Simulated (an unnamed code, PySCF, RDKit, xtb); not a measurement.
# Which structure has the formula SnSi2H2?, part 2 of 2

Given the formula SnSi2H2 and nothing else, which arrangement of the atoms is the most stable in the gas at 298.15 K, and what are its properties?

xtb, the unnamed code and PySCF; isolated molecules. Earlier steps stand in the parts before.

## Step 12: Density, orbitals and dipole (PBE0/def2-TZVPD)

input.yaml reads:

```yaml
crystal:
  periodic: [false, false, false]
  atoms:
    - symbol: Si
      position_ang: [-1.414695, 2.502245, -1.606880]
    - symbol: Si
      position_ang: [-1.522458, 0.361948, -1.386486]
    - symbol: Sn
      position_ang: [-2.832178, 1.694056, 0.380917]
    - symbol: H
      position_ang: [-0.801974, 3.548765, -2.489337]
    - symbol: H
      position_ang: [-1.025959, -0.897824, -2.031315]
basis:
  gaussian: {orbitals: def2-TZVPD}
hamiltonian: {xc: {name: PBE0}}
output: {forces: true, orbitals: {seedname: orbitals}}
```

The run is started by

```sh
$ dft run input.yaml --threads 1 --pin off --max-ram 2610MiB --events-out events.jsonl --progress --plain --runs-dir runs
```

Log, shortened:

```text
Warning: RAYON_NUM_THREADS=1 ignored (pool sized by the plan → 1); use --threads N
Functional definition: PBE0
  name "PBE0"
[...]
1182 factors; their error is unknown
[...]
mean field -21612.01490214 eV, -794.2268985037 hartree, gradient 1.2e-5 eV, S^2 0.000000; 0 other end points of the search recorded, 0 dependent functions left out
[...]
reference -21612.01493147 eV, -794.2268995816 hartree; 26, 26 occupied and 134, 134 virtual orbitals, 1182 factors
Total energy: -21612.01493147 eV, -794.2268995816 hartree
Atom 0 at    -1.414695     2.502245    -1.606880 Å, force    -0.042362    -0.108157     0.062216 eV/Å
Atom 1 at    -1.522458     0.361948    -1.386486 Å, force    -0.030839     0.122091     0.038604 eV/Å
Atom 2 at    -2.832178     1.694056     0.380917 Å, force     0.137378    -0.026285    -0.189170 eV/Å
Atom 3 at    -0.801974     3.548765    -2.489337 Å, force    -0.035829    -0.067128     0.051792 eV/Å
Atom 4 at    -1.025959    -0.897824    -2.031315 Å, force    -0.028348     0.079479     0.036558 eV/Å
Dipole moment:    -0.034858     0.006676     0.048000 e Å
```

Run time: 14 s. Hardware: 1 thread of Intel Xeon at 2.50GHz (Skylake/Cascade Lake), shared host.

## Step 13: Frequencies after a tight-binding relaxation (GFN2-xTB)

start.xyz reads:

```xyz
5
c026a
Si    -1.414695     2.502245    -1.606880
Si    -1.522458     0.361948    -1.386486
Sn    -2.832178     1.694056     0.380917
H     -0.801974     3.548765    -2.489337
H     -1.025959    -0.897824    -2.031315
```

The run is started by

```sh
$ xtb start.xyz --gfn 2 --ohess tight
```

Log, shortened:

```text
* xtb version 6.7.1
[...]
          :  # basis functions                  32          :
[...]
          :  # electrons                        14          :
[...]
          :  Hamiltonian                  GFN2-xTB          :
[...]
          :  net charge                          0          :
          :  unpaired electrons                  0          :
[...]
   *** convergence criteria satisfied after 19 iterations ***
[...]
   *** GEOMETRY OPTIMIZATION CONVERGED AFTER 8 ITERATIONS ***
[...]
   *** convergence criteria satisfied after 3 iterations ***
[...]
         ::                     SUMMARY                     ::
         :::::::::::::::::::::::::::::::::::::::::::::::::::::
         :: total energy              -6.503541931659 Eh    ::
         :: gradient norm              0.000389578900 Eh/a0 ::
         :: HOMO-LUMO gap              1.928739205859 eV    ::
         ::.................................................::
         :: SCC energy                -6.543213536305 Eh    ::
         :: -> isotropic ES            0.002254562727 Eh    ::
         :: -> anisotropic ES          0.001007043393 Eh    ::
         :: -> anisotropic XC         -0.005234799397 Eh    ::
         :: -> dispersion             -0.004665747112 Eh    ::
         :: repulsion energy           0.039671604646 Eh    ::
         :: add. restraining           0.000000000000 Eh    ::
         :: total charge              -0.000000000000 e     ::
         :::::::::::::::::::::::::::::::::::::::::::::::::::::
[...]
         7        2.0000           -0.2830589              -7.7024 (HOMO)
         8                         -0.2121790              -5.7737 (LUMO)
[...]
     #   Z          covCN         q      C6AA      α(0)
     1  14 Si       2.828     0.162   189.578    30.217
     2  14 Si       2.828     0.162   189.575    30.217
     3  50 Sn       1.903    -0.109   483.869    47.232
     4   1 H        0.918    -0.108     5.839     3.779
     5   1 H        0.918    -0.108     5.844     3.781
[...]
          | TOTAL ENERGY               -6.503541931635 Eh   |
          | TOTAL ENTHALPY             -6.481582577653 Eh   |
          | TOTAL FREE ENERGY          -6.517076321497 Eh   |
          | GRADIENT NORM               0.000389578132 Eh/α |
[...]
```

## Step 14: Electronic excitations (TD-CAM-B3LYP/def2-SVPD)

An in-house driver calls PySCF's response routines at TD-CAM-B3LYP/def2-SVPD; it has no typed input.

Log:

```text
coarse grid: 25800 points
cycle   1  E = -791.3731578264  dE = -1.988e+01  |g| = 2.853e+00  |ddm| = 8.993e+00
cycle   2  E = -731.1543435235  dE =  6.022e+01  |g| = 8.000e+00  |ddm| = 4.591e+01
cycle   3  E = -793.7044534709  dE = -6.255e+01  |g| = 1.245e+00  |ddm| = 4.558e+01
cycle   4  E = -794.0597122893  dE = -3.553e-01  |g| = 6.459e-01  |ddm| = 1.712e+00
cycle   5  E = -794.2100859534  dE = -1.504e-01  |g| = 2.528e-01  |ddm| = 1.071e+00
cycle   6  E = -794.2319619108  dE = -2.188e-02  |g| = 1.792e-02  |ddm| = 4.801e-01
cycle   7  E = -794.2322912794  dE = -3.294e-04  |g| = 8.704e-03  |ddm| = 5.444e-02
cycle   8  E = -794.2323558754  dE = -6.460e-05  |g| = 3.077e-03  |ddm| = 2.631e-02
cycle   9  E = -794.2323693099  dE = -1.343e-05  |g| = 1.825e-03  |ddm| = 1.485e-02
cycle  10  E = -794.2323717375  dE = -2.428e-06  |g| = 2.803e-04  |ddm| = 6.486e-03
final grid: 48640 points
cycle  11  E = -794.2323456952  dE = -4.454e-08  |g| = 2.474e-04  |ddm| = 1.237e-03
cycle  12  E = -794.2323456986  dE = -3.423e-09  |g| = 2.498e-04  |ddm| = 9.315e-04
cycle  13  E = -794.2323457255  dE = -2.685e-08  |g| = 2.933e-05  |ddm| = 4.617e-04
cycle  14  E = -794.2323457264  dE = -8.963e-10  |g| = 1.364e-05  |ddm| = 1.019e-04
converged SCF energy = -794.2323457264

Static polarisability (au): isotropic 117.484, principal 81.494 124.291 146.666

Singlet excitations
state   eV       nm        f      main configurations
  1   2.6306    471.3   0.00626   H->L 0.99
  2   2.9173    425.0   0.00000   H->L+1 0.91
  3   3.4237    362.1   0.00000   H-2->L 0.92
  4   3.5063    353.6   0.02076   H-1->L 0.84
  5   3.7349    332.0   0.00228   H->L+2 0.55, H-1->L+1 0.39
  6   3.9664    312.6   0.00030   H-2->L+1 0.91
  7   3.9821    311.4   0.02712   H-1->L+1 0.45, H->L+2 0.43
  8   4.1986    295.3   0.05347   H->L+3 0.86

Triplet excitations (Tamm-Dancoff, eV): 2.0864 2.5324 2.6099
```

The roots found:

```tsv
excited state	energy (eV)	strength
1	2.631	0.0063
2	2.917	0.0000
3	3.424	0.0000
4	3.506	0.0208
5	3.735	0.0023
6	3.966	0.0003
7	3.982	0.0271
8	4.199	0.0535
```

## Step 15: The cation at the same geometry (PBE0/def2-TZVPD)

input.yaml reads:

```yaml
crystal:
  periodic: [false, false, false]
  atoms:
    - {symbol: Si, position_ang: [-1.414695, 2.502245, -1.606880]}
    - {symbol: Si, position_ang: [-1.522458, 0.361948, -1.386486]}
    - {symbol: Sn, position_ang: [-2.832178, 1.694056, 0.380917]}
    - {symbol: H, position_ang: [-0.801974, 3.548765, -2.489337]}
    - {symbol: H, position_ang: [-1.025959, -0.897824, -2.031315]}
basis:
  gaussian:
    orbitals: def2-TZVPD
total_charge: 1
magnetization:
  spin_polarized: true
  initial_magnetization: 1
hamiltonian:
  xc: {name: PBE0}
```

The run is started by

```sh
$ dft run input.yaml --threads 1 --pin off --max-ram 2610MiB --events-out events.jsonl --progress --plain --runs-dir runs
```

Log:

```text
Warning: RAYON_NUM_THREADS=1 ignored (pool sized by the plan → 1); use --threads N
[... 2 set-up lines as earlier in the session ...]
  parameter a = 0.25
  parameter kappa = 0.804
  parameter beta = 0.06672455060314922
  exchange = (1 - a)*pbe_x(kappa = kappa, mu = beta*pi^2/3) + a*exact_x
  correlation = pbe_c(beta = beta)
1182 factors; their error is unknown
mean field evaluation 1: about -21598.8696 eV, gradient 2.8e1 eV
mean field evaluation 2: about -21575.5203 eV, gradient 6.3e1 eV
mean field evaluation 4: about -21603.9965 eV, gradient 5.5e0 eV
mean field evaluation 8: about -21604.3066 eV, gradient 1.4e-1 eV
mean field evaluation 16: about -21604.3067 eV, gradient 5.7e-4 eV
mean field evaluation 32: about -21604.2929 eV, gradient 1.2e0 eV
mean field -21604.30674853 eV, -793.9436290835 hartree, gradient 8.0e-6 eV, S^2 0.759135; 4 other end points of the search recorded, 0 dependent functions left out
reference -21604.30677972 eV, -793.9436302296 hartree; 26, 25 occupied and 134, 135 virtual orbitals, 1182 factors
Total energy: -21604.30677972 eV, -793.9436302296 hartree
```

Wall time 36 s (1 thread of Intel Xeon at 2.50GHz (Skylake/Cascade Lake), shared host).

Difference from the parent: 7.71 eV.

## Step 16: The anion at the same geometry (PBE0/def2-TZVPD)

Changes to input.yaml since step 15:

```diff
@@ -9,9 +9,6 @@
 basis:
-  gaussian:
-    orbitals: def2-TZVPD
-total_charge: 1
-magnetization:
-  spin_polarized: true
-  initial_magnetization: 1
-hamiltonian:
-  xc: {name: PBE0}
+  gaussian: {orbitals: def2-TZVPD}
+scf: {lower_state_search: off}
+hamiltonian: {xc: pbe0}
+total_charge: -1
+magnetization: {spin_polarized: true, initial_magnetization: 1}
```

The run is started by

```sh
$ dft run input.yaml --threads 1 --pin off --max-ram 2610MiB --events-out events.jsonl --progress --plain --runs-dir runs
```

Log, shortened:

```text
Warning: RAYON_NUM_THREADS=1 ignored (pool sized by the plan → 1); use --threads N
[... 2 set-up lines as earlier in the session ...]
[...]
1182 factors; their error is unknown
[...]
mean field -21612.65546739 eV, -794.2504388424 hartree, gradient 3.6e-6 eV, S^2 0.756463; 0 other end points of the search recorded, 0 dependent functions left out
reference -21612.65549861 eV, -794.2504399897 hartree; 27, 26 occupied and 133, 134 virtual orbitals, 1182 factors
Total energy: -21612.65549861 eV, -794.2504399897 hartree
Checks for a lower state left out: stability, starts, cluster_reference, orbital_swaps, neighbouring_geometries, increment
```

Wall time 16 s (1 thread of Intel Xeon at 2.50GHz (Skylake/Cascade Lake), shared host).

Parent less the species with the added electron: 0.64 eV.

## Step 17: The triplet at the same geometry (PBE0/def2-TZVPD)

Changes to input.yaml since step 16:

```diff
@@ -9,6 +9,9 @@
 basis:
-  gaussian: {orbitals: def2-TZVPD}
-scf: {lower_state_search: off}
-hamiltonian: {xc: pbe0}
-total_charge: -1
-magnetization: {spin_polarized: true, initial_magnetization: 1}
+  gaussian:
+    orbitals: def2-TZVPD
+total_charge: 0
+magnetization:
+  spin_polarized: true
+  initial_magnetization: 2
+hamiltonian:
+  xc: {name: PBE0}
```

The run is started by

```sh
$ dft run input.yaml --threads 1 --pin off --max-ram 2610MiB --events-out events.jsonl --progress --plain --runs-dir runs
```

Log, shortened:

```text
Warning: RAYON_NUM_THREADS=1 ignored (pool sized by the plan → 1); use --threads N
[... 7 set-up lines as earlier in the session ...]
1182 factors; their error is unknown
mean field evaluation 1: about -21605.9399 eV, gradient 2.1e1 eV
mean field evaluation 2: about -21585.2241 eV, gradient 5.6e1 eV
mean field evaluation 4: about -21609.3117 eV, gradient 4.4e0 eV
mean field evaluation 8: about -21609.4662 eV, gradient 1.3e-1 eV
mean field evaluation 16: about -21609.5553 eV, gradient 1.0e-3 eV
mean field evaluation 32: about -21609.9900 eV, gradient 2.6e-2 eV
mean field evaluation 64: about -21609.7249 eV, gradient 4.5e0 eV
mean field -21609.99001149 eV, -794.1524851451 hartree, gradient 7.6e-6 eV, S^2 2.010765; 7 other end points of the search recorded, 0 dependent functions left out
reference -21609.99004402 eV, -794.1524863404 hartree; 27, 25 occupied and 133, 135 virtual orbitals, 1182 factors
Total energy: -21609.99004402 eV, -794.1524863404 hartree
```

Run time: 90 s. Hardware: 1 thread of Intel Xeon at 2.50GHz (Skylake/Cascade Lake), shared host; peak memory 0.67 GiB.

It lies 2.02 eV above the singlet.

## Step 18: Stability of the closed-shell solution (PBE0/def2-SVP)

input.py reads:

```python
from pyscf import gto, dft

system = gto.M(
    atom=[
    ('Si', (-1.414695, 2.502245, -1.606880)),
    ('Si', (-1.522458, 0.361948, -1.386486)),
    ('Sn', (-2.832178, 1.694056, 0.380917)),
    ('H', (-0.801974, 3.548765, -2.489337)),
    ('H', (-1.025959, -0.897824, -2.031315)),
],
    verbose=3,
    ecp={'Sn': 'def2-svp'},
    basis='def2-svp',
    max_memory=1860,
    spin=0,
)

myscf = dft.RKS(system, xc='pbe0')
myscf = myscf.density_fit(auxbasis='def2-universal-jkfit')
myscf.grids.level = 3
myscf.max_cycle = 100
myscf.kernel()
if not myscf.converged:
    myscf = myscf.newton().run(myscf.mo_coeff, myscf.mo_occ)

e_tot = myscf.e_tot
print('Final energy', e_tot)
mo_i, mo_e, stable_i, stable_e = myscf.stability(internal=True, external=True, return_status=True)
print('stable: internal', stable_i, 'external', stable_e)
```

The run is started by

```sh
$ OMP_NUM_THREADS=1 python input.py
```

Log:

```text
converged SCF energy = -794.021321806093
Final energy -794.0213218060928
<class 'pyscf.df.df_jk.DFRKS'> wavefunction is stable in the internal stability analysis
<class 'pyscf.df.df_jk.DFRKS'> wavefunction is stable in the real -> complex stability analysis
<class 'pyscf.df.df_jk.DFRKS'> wavefunction is stable in the RHF/RKS -> UHF/UKS stability analysis
stable: internal True external True
```

## Step 19: Results

What follows sums up all 2 parts.

| quantity | value |
| --- | --- |
| lowest structure found | [SiH]1[SiH][Sn]1 ‡, singlet, C2v |
| next finalist | [H]1[Si][SiH][Sn]1 ‡, singlet, 1.6 kcal/mol higher in G |
| share at equilibrium, among the finalists | 89.9 % |
| funnel | 27 starts, 19 minima at GFN2-xTB, 20 screening runs, 3 relaxed, 3 ranked |
| harmonic wavenumbers, lowest and highest (PBE0-D3(BJ)/def2-SVP) | 271 and 2187 cm⁻¹ |
| rotational constants, same geometry | 0.224, 0.07637, 0.05695 cm⁻¹ |
| dipole moment (PBE0/def2-TZVPD) | 0.29 D |
| HOMO energy (PBE0/def2-TZVPD) | -5.94 eV |
| LUMO energy (PBE0/def2-TZVPD) | -2.14 eV |
| HOMO–LUMO gap (PBE0/def2-TZVPD) | 3.80 eV |
| lowest excitation (TD-CAM-B3LYP/def2-SVPD) | 2.63 eV (f = 0.006) |
| strongest of the states computed, same level | 4.20 eV (f = 0.053) |
| lowest triplet excitation, same level, Tamm-Dancoff | 2.09 eV |
| vertical ionisation energy | 7.71 eV |
| vertical electron affinity | 0.64 eV |
| vertical triplet less singlet | +2.02 eV |

In words: `[SiH]1[SiH][Sn]1` ‡ comes out lowest. Its margin of 1.6 kcal/mol is inside the likely error of CCSD(T)/def2-TZVPP with harmonic terms (about 2 kcal/mol), so the order of the first two is not settled. PBE0-D3(BJ)/def2-SVP, HF/def2-TZVPP and MP2/def2-TZVPP already put its bonding pattern lowest among the structures in one piece. A large T1 diagnostic among the finalists warns that one reference determinant may not suffice. It concerns: the finalist [H]1[Si][SiH][Sn]1 ‡ (singlet). Spin-orbit coupling, which matters for elements this heavy, is left out. One minimum inside the window was never screened. Lowest found is not proven lowest: the search is finite, and each finalist counts with one conformer.

‡ marks the bonded skeleton alone, with all bonds drawn single: no Lewis structure was assigned that passes a check against the bond lengths.
